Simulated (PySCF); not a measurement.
# C₅H₇FOS: a tour of settings, part 2 of 2

PySCF 2.14.0. Atoms count from 0. The steps go on from the part before.

## 5. J couplings: OPBE/6-31++G** in dichloromethane

What the job is given:

```
{"job": {"kind": "j", "xc": "OPBE", "basis": "6-31++G**", "solvent": "dichloromethane", "scf": {"conv": 1e-11}}, "charge": 0, "multiplicity": 1}
O      1.301622     1.912790    -1.184619
S      1.066856     1.640388     0.236917
C      1.638101    -0.059329     0.523676
C      0.928492    -1.159784     0.354570
C     -0.494850    -1.235670    -0.089217
C     -1.026061     0.076850    -0.658503
C     -0.764084     1.222982     0.293182
F     -1.105069     0.925239     1.586201
H      2.664632    -0.087185     0.852042
H      1.385592    -2.119487     0.568970
H     -1.099898    -1.532256     0.774943
H     -0.594398    -2.025842    -0.836875
H     -2.094454    -0.013919    -0.864643
H     -0.512938     0.326232    -1.591195
H     -1.297956     2.136980     0.012639
```

Level: OPBE/6-31++G** indirect spin-spin coupling, non-relativistic, IEF-PCM dichloromethane.

Standard output:

```text
final grid: 128208 points
cycle   1  E = -767.5496759579  dE =  1.231e+00  |g| = 9.740e-01  |ddm| = 6.079e+00
cycle   2  E = -765.8993414975  dE =  1.650e+00  |g| = 2.753e+00  |ddm| = 2.869e+01
cycle   3  E = -767.6956768812  dE = -1.796e+00  |g| = 4.516e-01  |ddm| = 2.794e+01
cycle   4  E = -767.7390162298  dE = -4.334e-02  |g| = 1.955e-01  |ddm| = 1.642e+00
cycle   5  E = -767.7471956519  dE = -8.179e-03  |g| = 4.539e-02  |ddm| = 4.545e-01
cycle   6  E = -767.7475855338  dE = -3.899e-04  |g| = 1.988e-02  |ddm| = 1.510e-01
cycle   7  E = -767.7476643137  dE = -7.878e-05  |g| = 4.163e-03  |ddm| = 5.007e-02
cycle   8  E = -767.7476681650  dE = -3.851e-06  |g| = 1.747e-03  |ddm| = 1.693e-02
cycle   9  E = -767.7476688357  dE = -6.707e-07  |g| = 6.198e-04  |ddm| = 3.612e-03
cycle  10  E = -767.7476688811  dE = -4.544e-08  |g| = 4.419e-04  |ddm| = 1.917e-03
cycle  11  E = -767.7476689318  dE = -5.072e-08  |g| = 8.321e-05  |ddm| = 1.054e-03
cycle  12  E = -767.7476689336  dE = -1.721e-09  |g| = 1.679e-05  |ddm| = 2.077e-04
cycle  13  E = -767.7476689336  dE = -3.752e-11  |g| = 1.172e-05  |ddm| = 1.124e-04
cycle  14  E = -767.7476689336  dE = -2.888e-11  |g| = 2.383e-06  |ddm| = 3.515e-05
cycle  15  E = -767.7476689336  dE = -4.547e-12  |g| = 1.378e-06  |ddm| = 5.803e-06
converged SCF energy = -767.7476689336

Indirect spin-spin couplings (Hz)
  i      j    bonds     total        FC       PSO       DSO        SD
  0 O    2 C    2     -2.222    -2.661     0.426     0.012         -
  0 O    3 C    3     -0.133    -0.793     0.637     0.022         -
  0 O    4 C    4      0.188     0.081     0.091     0.016         -
  0 O    5 C    3     -0.608    -0.699     0.111    -0.020         -
  0 O    6 C    2     -2.194    -3.047     0.861    -0.008         -
  0 O    7 F    3      0.550     2.530     0.761     0.250    -2.991
  0 O    8 H    3      0.052     0.114    -0.210     0.147         -
  0 O    9 H    4      0.237     0.043     0.018     0.175         -
  0 O   10 H    5     -1.414    -1.540    -0.067     0.192         -
  0 O   11 H    5     -0.459    -0.508    -0.036     0.085         -
  0 O   12 H    4     -0.436    -0.455    -0.103     0.122         -
  0 O   13 H    4     -0.597    -0.518     0.248    -0.327         -
  0 O   14 H    3      0.216     0.230    -0.002    -0.012         -
  1 S    2 C    1    -18.441   -17.588    -0.917     0.064         -
  1 S    3 C    2     -0.272    -0.664     0.390     0.001         -
  1 S    4 C    3     -0.126    -0.038    -0.090     0.002         -
  1 S    5 C    2      0.749     0.500     0.235     0.014         -
  1 S    6 C    1    -13.365   -13.274    -0.163     0.073         -
  1 S    7 F    2      7.066     8.176    -3.589     0.039     2.440
  1 S    8 H    2      7.990     8.350    -0.360    -0.000         -
  1 S    9 H    3      1.551     1.607     0.047    -0.103         -
  1 S   11 H    4     -0.402    -0.296    -0.025    -0.081         -
  1 S   12 H    3      0.908     0.984     0.025    -0.101         -
  1 S   13 H    3     -0.280    -0.163    -0.175     0.058         -
  1 S   14 H    2      4.729     4.785    -0.088     0.031         -
  2 C    3 C    1     77.732    84.966    -7.481     0.247         -
  2 C    4 C    2     -2.522    -2.129    -0.399     0.006         -
  2 C    5 C    3      4.758     4.845    -0.129     0.042         -
  2 C    6 C    2     -0.080    -0.156     0.007     0.068         -
  2 C    7 F    3     -1.054    -0.990    -0.138     0.108    -0.035
  2 C    8 H    1    178.174   177.315    -0.194     1.054         -
  2 C    9 H    2      0.694     2.128    -1.119    -0.315         -
  2 C   10 H    3      7.930     8.039     0.101    -0.210         -
  2 C   11 H    3      6.063     6.201     0.198    -0.336         -
  2 C   12 H    4     -0.523    -0.325     0.162    -0.361         -
  2 C   13 H    4     -0.527    -0.512    -0.150     0.135         -
  2 C   14 H    3      2.909     3.178     0.165    -0.434         -
  3 C    4 C    1     49.863    51.058    -1.455     0.260         -
  3 C    5 C    2     -1.664    -1.527    -0.187     0.050         -
  3 C    6 C    3      3.357     3.446    -0.144     0.055         -
  3 C    7 F    4      1.551     1.132     0.317     0.099     0.003
  3 C    8 H    2     -2.350    -0.859    -1.127    -0.364         -
  3 C    9 H    1    162.200   161.574    -0.305     0.931         -
  3 C   10 H    2     -8.247    -8.326     0.030     0.049         -
  3 C   11 H    2     -7.510    -7.367    -0.123    -0.019         -
  3 C   12 H    3      5.860     6.026     0.204    -0.370         -
  3 C   13 H    3      0.740     0.709    -0.072     0.103         -
  3 C   14 H    4     -0.635    -0.412     0.168    -0.391         -
  4 C    5 C    1     42.516    42.568    -0.319     0.267         -
  4 C    6 C    2     -2.783    -2.825    -0.037     0.079         -
  4 C    7 F    3      6.089     6.193    -0.419     0.174     0.141
  4 C    8 H    3      6.161     6.424     0.154    -0.418         -
  4 C    9 H    2      1.645     1.840    -0.049    -0.146         -
  4 C   10 H    1    140.075   138.428     0.623     1.024         -
  4 C   11 H    1    143.357   141.746     0.662     0.949         -
  4 C   12 H    2     -2.876    -2.964     0.112    -0.024         -
  4 C   13 H    2     -4.330    -4.441     0.077     0.034         -
  4 C   14 H    3      3.827     3.947     0.259    -0.379         -
  5 C    6 C    1     44.237    45.252    -1.349     0.334         -
  5 C    7 F    2     12.482    11.784    -0.545     0.083     1.160
  5 C    8 H    4     -0.540    -0.391     0.210    -0.359         -
  5 C    9 H    3      4.317     4.462     0.221    -0.367         -
  5 C   10 H    2     -4.362    -4.479     0.086     0.031         -
  5 C   11 H    2     -2.243    -2.345     0.111    -0.009         -
  5 C   12 H    1    146.738   145.115     0.589     1.034         -
  5 C   13 H    1    142.982   141.354     0.480     1.148         -
  5 C   14 H    2      0.477     0.530    -0.077     0.025         -
  6 C    7 F    1   -237.096  -257.211     8.168     1.143    10.805
  6 C    8 H    3      3.525     3.734     0.158    -0.367         -
  6 C    9 H    4     -0.417    -0.272     0.159    -0.304         -
  6 C   10 H    3      1.306     1.229    -0.026     0.104         -
  6 C   11 H    3      6.234     6.303     0.243    -0.311         -
  6 C   12 H    2     -3.135    -3.115    -0.145     0.125         -
  6 C   13 H    2      0.151    -0.102    -0.048     0.301         -
  6 C   14 H    1    178.382   177.625    -0.651     1.408         -
  7 F    8 H    4     -0.444    -0.046     0.619    -0.912    -0.105
  7 F    9 H    5     -1.077    -0.770     0.590    -0.811    -0.085
  7 F   10 H    4      0.956     0.909    -1.357     1.360     0.043
  7 F   12 H    3      1.363     0.166     1.517    -0.278    -0.042
  7 F   13 H    3     37.273    39.159    -0.059    -1.710    -0.117
  7 F   14 H    2     38.275    35.635     5.937    -0.474    -2.824
  8 H    9 H    3     10.163    10.358     0.047    -0.242         -
  8 H   10 H    4     -3.864    -3.374     0.982    -1.472         -
  8 H   11 H    4     -2.762    -2.262     1.045    -1.545         -
  8 H   13 H    5     -0.209     0.285     0.694    -1.188         -
  8 H   14 H    4      0.828     1.765     1.111    -2.048         -
  9 H   10 H    3      2.513     2.581     0.463    -0.532         -
  9 H   11 H    3      5.491     5.394     0.141    -0.043         -
  9 H   13 H    4     -0.961    -0.600     0.842    -1.204         -
  9 H   14 H    5     -0.176     0.473     1.181    -1.830         -
 10 H   11 H    2    -22.601   -22.404     1.666    -1.864         -
 10 H   12 H    3      3.718     3.568    -0.005     0.155         -
 10 H   13 H    3      8.616     9.310     1.713    -2.407         -
 10 H   14 H    4     -0.943    -0.517     1.002    -1.427         -
 11 H   12 H    3      1.945     1.956     0.247    -0.259         -
 11 H   13 H    3      3.521     3.357     0.005     0.159         -
 11 H   14 H    4     -0.706    -0.254     1.214    -1.666         -
 12 H   13 H    2    -18.399   -18.270     1.549    -1.677         -
 12 H   14 H    3      5.004     4.740    -0.060     0.325         -
 13 H   14 H    3      0.197    -0.028     0.217     0.009         -
```

Wall time 22 s (1 thread of Intel Xeon 6975P-C, shared host); peak memory 0.77 GiB.

This basis has no tight s functions, so the Fermi-contact terms are rough.


```csv
pair,bonds,J (Hz),Fermi contact (Hz),dihedral (°)
C6–F7,1,-237.1,-257.2,–
C6–H14,1,178.4,177.6,–
C2–H8,1,178.2,177.3,–
C3–H9,1,162.2,161.6,–
C5–H12,1,146.7,145.1,–
C4–H11,1,143.4,141.7,–
C5–H13,1,143.0,141.4,–
C4–H10,1,140.1,138.4,–
C2–C3,1,77.7,85.0,–
F7–H14,2,38.3,35.6,–
H10–H11,2,-22.6,-22.4,–
H12–H13,2,-18.4,-18.3,–
C5–F7,2,12.5,11.8,–
C3–H10,2,-8.2,-8.3,–
S1–H8,2,8.0,8.3,–
C3–H11,2,-7.5,-7.4,–
S1–F7,2,7.1,8.2,–
S1–H14,2,4.7,4.8,–
F7–H13,3,37.3,39.2,-167
H8–H9,3,10.2,10.4,1
H10–H13,3,8.6,9.3,-173
C2–H10,3,7.9,8.0,-108
C6–H11,3,6.2,6.3,-174
C4–H8,3,6.2,6.4,180
C4–F7,3,6.1,6.2,-47
C2–H11,3,6.1,6.2,136
C3–H12,3,5.9,6.0,-174
H8–H10,4,-3.9,-3.4,–
H8–H11,4,-2.8,-2.3,–
C3–F7,4,1.6,1.1,–
```

The spin-dipole term was solved for some atoms only; pairs without it lack that part.

The response was solved for the nuclei of C, F, H alone, so couplings that need other nuclei can be missing.

Quadrupole couplings from the field gradients of the same density:

```csv
atom,isotope,eQq/h (MHz),η
S1,33S,27.5,0.29
O0,17O,-9.327,0.34
```

Shifts (HF/IGLO-II, unscaled) and these couplings together give the proton spectrum at 300 MHz below.

1H NMR δ 6.81 (m, 1H), 6.62 (ddd, J = 10.2, 3.9, 2.8 Hz, 1H), 5.23 (dd, J = 38.3, 5.0 Hz, 1H), 3.15 (m, 1H), 2.52 (m, 1H), 2.16 (m, 1H), 2.09 (m, 1H).

## 6. Indirect couplings: PW91/IGLO-II

The job, as its differences from that of step 5:

```diff
@@ -1,2 +1,2 @@
-{"job": {"kind": "j", "xc": "OPBE", "basis": "6-31++G**", "solvent": "dichloromethane", "scf": {"conv": 1e-11}}, "charge": 0, "multiplicity": 1}
+{"job": {"kind": "j", "xc": "PW91", "basis": "IGLO-II"}, "charge": 0, "multiplicity": 1}
 O      1.301622     1.912790    -1.184619
```

Level: PW91/IGLO-II indirect spin-spin coupling, non-relativistic, gas phase.

Standard output:

```text
coarse grid: 13568 points
cycle   1  E = -767.6094112391  dE =  1.255e+00  |g| = 1.187e+00  |ddm| = 3.383e+00
cycle   2  E = -764.5549228111  dE =  3.054e+00  |g| = 3.621e+00  |ddm| = 5.166e+00
cycle   3  E = -767.7406186684  dE = -3.186e+00  |g| = 7.204e-01  |ddm| = 4.951e+00
cycle   4  E = -767.8416618880  dE = -1.010e-01  |g| = 3.518e-01  |ddm| = 1.017e+00
cycle   5  E = -767.8643281954  dE = -2.267e-02  |g| = 9.177e-02  |ddm| = 3.548e-01
cycle   6  E = -767.8658084940  dE = -1.480e-03  |g| = 4.063e-02  |ddm| = 1.061e-01
cycle   7  E = -767.8661144593  dE = -3.060e-04  |g| = 1.390e-02  |ddm| = 3.510e-02
cycle   8  E = -767.8661537456  dE = -3.929e-05  |g| = 4.753e-03  |ddm| = 1.465e-02
cycle   9  E = -767.8661574587  dE = -3.713e-06  |g| = 1.546e-03  |ddm| = 3.878e-03
final grid: 128208 points
cycle  10  E = -767.8863057996  dE = -8.181e-05  |g| = 1.607e-02  |ddm| = 4.601e-02
cycle  11  E = -767.8860474792  dE =  2.583e-04  |g| = 3.801e-02  |ddm| = 4.365e-02
cycle  12  E = -767.8863439125  dE = -2.964e-04  |g| = 7.876e-03  |ddm| = 3.718e-02
cycle  13  E = -767.8863547702  dE = -1.086e-05  |g| = 1.723e-03  |ddm| = 6.312e-03
cycle  14  E = -767.8863553415  dE = -5.713e-07  |g| = 3.976e-04  |ddm| = 1.728e-03
cycle  15  E = -767.8863553678  dE = -2.629e-08  |g| = 1.473e-04  |ddm| = 4.132e-04
cycle  16  E = -767.8863553721  dE = -4.265e-09  |g| = 4.106e-05  |ddm| = 1.474e-04
cycle  17  E = -767.8863553724  dE = -2.808e-10  |g| = 2.462e-05  |ddm| = 4.884e-05
converged SCF energy = -767.8863553724

Indirect spin-spin couplings (Hz)
  i      j    bonds     total        FC       PSO       DSO        SD
  0 O    2 C    2      0.608    -0.204     0.796     0.015         -
  0 O    3 C    3      0.759    -0.059     0.795     0.023         -
  0 O    4 C    4      0.255     0.123     0.116     0.017         -
  0 O    5 C    3     -0.639    -0.769     0.149    -0.019         -
  0 O    6 C    2      1.873     0.670     1.209    -0.006         -
  0 O    7 F    3      4.825     7.651     1.026     0.259    -4.111
  0 O    8 H    3     -0.104     0.016    -0.272     0.151         -
  0 O    9 H    4      0.202     0.044    -0.018     0.176         -
  0 O   10 H    5     -1.221    -1.309    -0.106     0.194         -
  0 O   11 H    5     -0.422    -0.454    -0.053     0.085         -
  0 O   12 H    4     -0.500    -0.474    -0.148     0.123         -
  0 O   13 H    4     -0.941    -0.961     0.345    -0.325         -
  0 O   14 H    3     -0.086    -0.027    -0.051    -0.007         -
  1 S    2 C    1    -30.828   -29.892    -0.999     0.063         -
  1 S    3 C    2     -0.679    -1.089     0.409     0.001         -
  1 S    4 C    3     -0.639    -0.549    -0.092     0.002         -
  1 S    5 C    2      0.635     0.326     0.296     0.013         -
  1 S    6 C    1    -24.637   -24.491    -0.218     0.072         -
  1 S    7 F    2      1.247     1.988    -3.649     0.035     2.873
  1 S    8 H    2     10.763    11.123    -0.360     0.001         -
  1 S    9 H    3      0.408     0.405     0.105    -0.103         -
  1 S   11 H    4     -0.160    -0.121     0.043    -0.081         -
  1 S   12 H    3      0.492     0.495     0.099    -0.101         -
  1 S   13 H    3     -0.056    -0.041    -0.072     0.057         -
  1 S   14 H    2      7.113     7.184    -0.104     0.033         -
  2 C    3 C    1     66.875    75.626    -8.999     0.247         -
  2 C    4 C    2     -0.446     0.029    -0.480     0.006         -
  2 C    5 C    3      5.385     5.513    -0.170     0.042         -
  2 C    6 C    2     -0.189    -0.256    -0.000     0.067         -
  2 C    7 F    3     -1.439    -1.374    -0.122     0.101    -0.045
  2 C    8 H    1    158.123   157.425    -0.382     1.080         -
  2 C    9 H    2      2.261     3.847    -1.284    -0.302         -
  2 C   10 H    3      4.974     5.077     0.102    -0.206         -
  2 C   11 H    3      4.497     4.583     0.246    -0.332         -
  2 C   12 H    4     -0.231    -0.103     0.230    -0.358         -
  2 C   13 H    4     -0.414    -0.330    -0.221     0.137         -
  2 C   14 H    3      2.965     3.102     0.296    -0.433         -
  3 C    4 C    1     33.354    34.775    -1.677     0.256         -
  3 C    5 C    2     -1.743    -1.544    -0.248     0.049         -
  3 C    6 C    3      4.699     4.824    -0.181     0.055         -
  3 C    7 F    4      1.387     0.833     0.446     0.095     0.012
  3 C    8 H    2      1.319     2.892    -1.220    -0.353         -
  3 C    9 H    1    140.378   139.716    -0.299     0.961         -
  3 C   10 H    2     -6.092    -6.115    -0.029     0.052         -
  3 C   11 H    2     -5.755    -5.581    -0.157    -0.017         -
  3 C   12 H    3      7.019     7.104     0.283    -0.368         -
  3 C   13 H    3      1.004     1.029    -0.131     0.106         -
  3 C   14 H    4     -0.517    -0.385     0.255    -0.387         -
  4 C    5 C    1     26.322    26.425    -0.367     0.264         -
  4 C    6 C    2     -2.493    -2.498    -0.074     0.079         -
  4 C    7 F    3      8.049     8.024    -0.360     0.167     0.217
  4 C    8 H    3      7.761     7.925     0.252    -0.415         -
  4 C    9 H    2      3.629     3.857    -0.088    -0.140         -
  4 C   10 H    1    115.479   113.841     0.585     1.053         -
  4 C   11 H    1    119.160   117.534     0.646     0.981         -
  4 C   12 H    2     -1.792    -1.810     0.035    -0.018         -
  4 C   13 H    2     -3.865    -3.907     0.005     0.037         -
  4 C   14 H    3      3.938     3.975     0.340    -0.376         -
  5 C    6 C    1     30.254    31.561    -1.641     0.334         -
  5 C    7 F    2     10.944    10.312    -0.928     0.064     1.495
  5 C    8 H    4     -0.433    -0.378     0.302    -0.356         -
  5 C    9 H    3      5.382     5.445     0.301    -0.364         -
  5 C   10 H    2     -4.046    -4.103     0.022     0.035         -
  5 C   11 H    2     -1.522    -1.556     0.036    -0.002         -
  5 C   12 H    1    120.594   118.941     0.587     1.067         -
  5 C   13 H    1    119.189   117.694     0.324     1.171         -
  5 C   14 H    2      1.752     1.890    -0.168     0.031         -
  6 C    7 F    1   -340.695  -367.734    10.817     1.053    15.169
  6 C    8 H    3      4.003     4.090     0.278    -0.365         -
  6 C    9 H    4     -0.284    -0.210     0.227    -0.302         -
  6 C   10 H    3      1.742     1.724    -0.088     0.105         -
  6 C   11 H    3      7.772     7.789     0.292    -0.308         -
  6 C   12 H    2     -3.482    -3.329    -0.288     0.135         -
  6 C   13 H    2      0.111     0.043    -0.246     0.314         -
  6 C   14 H    1    152.941   152.533    -1.053     1.462         -
  7 F    8 H    4     -0.169    -0.075     0.943    -0.914    -0.123
  7 F    9 H    5     -0.720    -0.692     0.867    -0.808    -0.087
  7 F   10 H    4      0.839     0.941    -1.478     1.358     0.018
  7 F   11 H    4      1.278     1.411     1.279    -1.255    -0.157
  7 F   12 H    3      1.708     0.138     1.951    -0.306    -0.076
  7 F   13 H    3     36.380    37.660     0.532    -1.742    -0.070
  7 F   14 H    2     49.323    44.831     7.935    -0.540    -2.902
  8 H    9 H    3      9.717    10.049    -0.124    -0.208         -
  8 H   10 H    4     -2.720    -2.573     1.310    -1.457         -
  8 H   11 H    4     -1.944    -1.804     1.390    -1.529         -
  8 H   12 H    5      0.557     0.747     1.600    -1.790         -
  8 H   13 H    5      0.162     0.351     0.985    -1.175         -
  8 H   14 H    4      1.192     1.536     1.690    -2.034         -
  9 H   10 H    3      2.363     2.414     0.453    -0.504         -
  9 H   11 H    3      5.713     5.743    -0.013    -0.017         -
  9 H   12 H    4      0.388     0.466     1.559    -1.636         -
  9 H   13 H    4     -0.566    -0.474     1.096    -1.188         -
  9 H   14 H    5      0.410     0.607     1.620    -1.816         -
 10 H   11 H    2    -17.641   -17.722     1.869    -1.787         -
 10 H   12 H    3      4.190     4.198    -0.189     0.181         -
 10 H   13 H    3     10.327    10.406     2.305    -2.384         -
 10 H   14 H    4     -0.526    -0.393     1.277    -1.410         -
 11 H   12 H    3      2.180     2.243     0.168    -0.231         -
 11 H   13 H    3      3.955     3.953    -0.180     0.183         -
 11 H   14 H    4     -0.291    -0.203     1.563    -1.651         -
 12 H   13 H    2    -13.431   -13.568     1.746    -1.609         -
 12 H   14 H    3      5.151     5.106    -0.306     0.352         -
 13 H   14 H    3      0.542     0.475     0.030     0.037         -
```

Wall time 31 s (1 thread of Intel Xeon 6975P-C, shared host); peak memory 0.78 GiB.

This run: J(C6,F7) -340.7 Hz, J(C2,H8) 158.1 Hz, J(C6,H14) 152.9 Hz.

## 7. Run by run: NMR shifts

Shifts (ppm) of some atoms, chosen among heavy atoms and hydrogens apart, with basis size and wall time:

```csv
run,C2,C6,C4,H14,H10,O0,F7,functions,time
HF/IGLO-II,133.3,92.8,22.2,5.23,2.52,26.2,-179.7,231,13 s
PBE0/pcSseg-1,139.3,106.3,25.6,5.59,2.69,77.5,-225.7,178,24 s
```

## 8. Comparing the runs: spin-spin couplings

Couplings (Hz), with basis size and wall time:

```csv
run,C6–F7,C6–H14,C2–H8,C3–H9,C5–H12,C4–H11,C5–H13,functions,time
OPBE/6-31++G** in dichloromethane,-237.1,178.4,178.2,162.2,146.7,143.4,143.0,190,22 s
PW91/IGLO-II,-340.7,152.9,158.1,140.4,120.6,119.2,119.2,231,31 s
```

## 9. Results

This closing draws on all 2 parts.

| quantity | value |
| --- | --- |
| 13C shifts against TMS (HF/IGLO-II) | 145.5, 133.3, 92.8, 22.2, 19.4 ppm |
| 1H shifts against TMS (HF/IGLO-II) | 6.81, 6.62, 5.23, 3.15, 2.52, 2.16, 2.09 ppm |
| 17O shifts against H2O (HF/IGLO-II) | 26.2 ppm |
| 19F shifts against CFCl3 (HF/IGLO-II) | -179.7 ppm |
| shieldings of S (HF/IGLO-II) | S1 262.6 ppm |
| largest coupling of the table (OPBE/6-31++G**) | 1J(C,F) C6–F7, -237.1 Hz |
| range of the shift of O0 | 26.2 to 77.5 ppm |
| range of J(C6,F7), mean over like pairs | -340.7 to -237.1 Hz |
| property runs in this session | 5, of which 0 failed and 1 gave unsound results |

At HF/IGLO-II: The widest tensor belongs to S1: span 451 ppm, with a paramagnetic part of -790 ppm. In the run at OPBE/6-31++G**, the largest coupling of the table is C6–F7, -237.1 Hz, of which the Fermi-contact term gives -257.2 Hz. Couplings across rotatable bonds belong to this one conformer; where others are populated, the observed values are averages. Among the atoms with a shift in every run: Across the 2 runs the shift of O0 moves most, between 26.2 (HF/IGLO-II) and 77.5 ppm (PBE0/pcSseg-1). The coupling C6–F7, as a mean over pairs of its kind, runs from -340.7 Hz (PW91/IGLO-II) to -237.1 Hz (OPBE/6-31++G** in dichloromethane). Couplings from bases without tight functions are rough.
